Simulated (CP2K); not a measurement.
**AlBH2OF2 (SMILES O[B](F)[AlH][F]) at GFN2-xTB**

Aim: the energy change on altering one bond length of AlBH2OF2 at GFN2-xTB, from 2 runs. 

The calculation is run with CP2K 2026.2.

7 further runs of the same task are left out: 1 that didn't finish, 6 set aside as unsound or not needed. Runs told in other sessions of the task aren't counted.

### 1 The structure to begin with

AlBH2OF2: 7 atoms, total charge 0, spin state singlet. SMILES: `O[B](F)[AlH][F]`. Geometry: relaxed at PBE0-D4/def2-TZVP. This is one conformer, not always the lowest.

Bond lengths: O1–B2 1.351 Å, B2–F3 1.331 Å, B2–Al4 2.153 Å, Al4–F5 1.661 Å, O1–H6 0.961 Å, Al4–H7 1.580 Å. Angles: O1–B2–F3 115.5°, O1–B2–Al4 122.4°, F3–B2–Al4 122.1°, B2–Al4–F5 111.0°, B2–O1–H6 113.4°, B2–Al4–H7 132.2°, F5–Al4–H7 116.8°.

### 2 A single-point energy at GFN2-xTB

The input, qs.inp:

```
&GLOBAL
  PROJECT qs
  RUN_TYPE ENERGY
  PRINT_LEVEL MEDIUM
&END GLOBAL
&FORCE_EVAL
  METHOD Quickstep
  &DFT
    CHARGE 0
    MULTIPLICITY 1
    ! Quickstep
    &QS
      METHOD XTB
      EPS_DEFAULT 1.0E-10
      &XTB
        GFN_TYPE TBLITE
        &TBLITE
          METHOD GFN2
        &END TBLITE
        CHECK_ATOMIC_CHARGES F
      &END XTB
    &END QS
    &POISSON
      PERIODIC NONE
      POISSON_SOLVER ANALYTIC
    &END POISSON
    &SCF
      SCF_GUESS ATOMIC
      EPS_SCF 1.0E-07
      MAX_SCF 150
      ADDED_MOS 8
      &DIAGONALIZATION
        ALGORITHM STANDARD
      &END DIAGONALIZATION
      &MIXING
        METHOD DIRECT_P_MIXING
        ALPHA 0.4
      &END MIXING
      &SMEAR ON
        METHOD FERMI_DIRAC
        ELECTRONIC_TEMPERATURE [K] 300
      &END SMEAR
    &END SCF
    &PRINT
      &MOMENTS
        PERIODIC F
        REFERENCE COM
        MAX_MOMENT 1
      &END MOMENTS
      &MO ON
        ENERGIES T
        OCCUPATION_NUMBERS T
        NDIGITS 6
        &EACH
          QS_SCF 0
        &END EACH
        ADD_LAST NUMERIC
      &END MO
      &HIRSHFELD OFF
      &END HIRSHFELD
    &END PRINT
  &END DFT
  &SUBSYS
    ! vacuum box
    &CELL
      ABC [angstrom] 14.3 15.5 16.5
      PERIODIC NONE
    &END CELL
    &COORD
      O      0.462300    -0.166500     1.769000
      B      0.511800    -0.675600     0.519100
      F      1.170800    -1.824800     0.394500
      Al    -0.411500     0.301600    -1.162100
      F     -1.152700     1.713100    -0.697800
      H     -0.019900     0.662300     1.825000
      H     -0.499600    -0.078200    -2.693300
    &END COORD
    &TOPOLOGY
      &CENTER_COORDINATES
      &END CENTER_COORDINATES
    &END TOPOLOGY
  &END SUBSYS
&END FORCE_EVAL
```

Run with:

```bash
$ OMP_NUM_THREADS=1 cp2k.psmp -i qs.inp > qs.out 2>&1
```

Standard output:

```text
CP2K| version string:                                       CP2K version 2026.2
[...]
 GLOBAL| Method name                                                        CP2K
[...]
 GLOBAL| Run type                                                         ENERGY
[...]
                             - Atoms:                                          7
[...]
                             - Spherical basis functions:                     27
[...]
 Number of electrons:                                                         28
[...]
  *** SCF run converged in    17 steps ***
[...]
  Fermi energy:                                                -0.29597123087667
[...]
 TB_DIPOLE| Moment [Debye]         -0.42827493       0.89299265       0.52974847
 TB_DIPOLE| Derivative [a.u.]       0.00000000       0.00000000       0.00000000
[...]
 ENERGY| Total FORCE_EVAL ( QS ) energy [hartree]            -17.006605393924261
[...]
```

Wall time 0.28 s (1 thread of Arm Neoverse V1, shared host).

### 3 The distorted shape, same level

The input, gas.inp:

```
&GLOBAL
   PROJECT_NAME gas
   RUN_TYPE ENERGY
   PRINT_LEVEL MEDIUM
&END GLOBAL
&FORCE_EVAL
   METHOD QUICKSTEP
   &DFT
      CHARGE 0
      MULTIPLICITY 1
      &QS
         METHOD XTB
         EPS_DEFAULT 1.0E-10
         &XTB
            GFN_TYPE TBLITE
            &TBLITE
               METHOD GFN2
            &END TBLITE
            CHECK_ATOMIC_CHARGES F
         &END XTB
      &END QS
      ! cluster boundary conditions
      &POISSON
         PERIODIC NONE
         POISSON_SOLVER ANALYTIC
      &END POISSON
      &SCF
         SCF_GUESS ATOMIC
         EPS_SCF 1.0E-07
         MAX_SCF 150
         ADDED_MOS 8
         &DIAGONALIZATION
            ALGORITHM STANDARD
         &END DIAGONALIZATION
         &MIXING
            METHOD DIRECT_P_MIXING
            ALPHA 0.4
         &END MIXING
         &SMEAR ON
            METHOD FERMI_DIRAC
            ELECTRONIC_TEMPERATURE [K] 300
         &END SMEAR
      &END SCF
      ! extra output
      &PRINT
         &MOMENTS
            PERIODIC F
            REFERENCE COM
            MAX_MOMENT 1
         &END MOMENTS
         &MO ON
            ENERGIES T
            OCCUPATION_NUMBERS T
            NDIGITS 6
            &EACH
               QS_SCF 0
            &END EACH
            ADD_LAST NUMERIC
         &END MO
         &HIRSHFELD OFF
         &END HIRSHFELD
      &END PRINT
   &END DFT
   &SUBSYS
      &CELL
         ABC [angstrom] 14.3 15.5 17.7
         PERIODIC NONE
      &END CELL
      &COORD
         O      0.532780     0.137339     2.993956
         B      0.582280    -0.371761     1.744056
         F      1.241280    -1.520961     1.619456
         Al    -0.341020     0.605439     0.062856
         F     -1.082220     2.016939     0.527156
         H      0.050580     0.966139     3.049956
         H     -0.499600    -0.078200    -2.693300
      &END COORD
      &TOPOLOGY
         &CENTER_COORDINATES
         &END CENTER_COORDINATES
      &END TOPOLOGY
   &END SUBSYS
&END FORCE_EVAL
```

Run with:

```bash
$ OMP_NUM_THREADS=1 cp2k.psmp gas.inp > gas.out
```

Standard output:

```text
CP2K| version string:                                       CP2K version 2026.2
[...]
 GLOBAL| Method name                                                        CP2K
[...]
 GLOBAL| Run type                                                         ENERGY
[...]
                             - Atoms:                                          7
[...]
                             - Spherical basis functions:                     27
[...]
 Number of electrons:                                                         28
[...]
  *** SCF run converged in    21 steps ***
[...]
  Fermi energy:                                                -0.32375509646613
[...]
 TB_DIPOLE| Moment [Debye]          0.03770720       1.21521805       3.74342617
 TB_DIPOLE| Derivative [a.u.]       0.00000000       0.00000000       0.00000000
[...]
 ENERGY| Total FORCE_EVAL ( QS ) energy [hartree]            -16.918582160314806
[...]
```

It took 0.28 s on 1 thread of Arm Neoverse V1, shared host.

### 4 What came out

At GFN2-xTB:

| quantity | value |
| --- | --- |
| first shape: total energy | -17.00661 Eh |
| first shape: dipole moment (from atomic charges alone) | 1.12 D |
| first shape: HOMO energy | -10.55 eV |
| first shape: LUMO energy | -7.16 eV |
| first shape: HOMO–LUMO gap | 3.39 eV |
| first shape: dispersion energy | -7.01 kJ/mol |
| distorted shape: total energy | -16.91858 Eh |
| distorted shape: dipole moment (from atomic charges alone) | 3.94 D |
| distorted shape: HOMO energy | -9.58 eV |
| distorted shape: LUMO energy | -8.04 eV |
| distorted shape: HOMO–LUMO gap | 1.54 eV |
| distorted shape: dispersion energy | -9.02 kJ/mol |
| energy change with the Al4–H7 bond stretched from 1.580 to 2.844 Å | 2.395 eV |

With the Al4–H7 bond stretched from 1.580 to 2.844 Å the energy rises by 2.40 eV (231 kJ/mol). The first shape isn't relaxed at this level, so the change isn't measured from a minimum. A restricted reference can't describe the breaking bond well at this length. The dipole (first shape) comes from point charges on the atoms alone, without atomic dipoles, so it is partial. The dipole (distorted shape) comes from point charges on the atoms alone, without atomic dipoles, so it is partial.
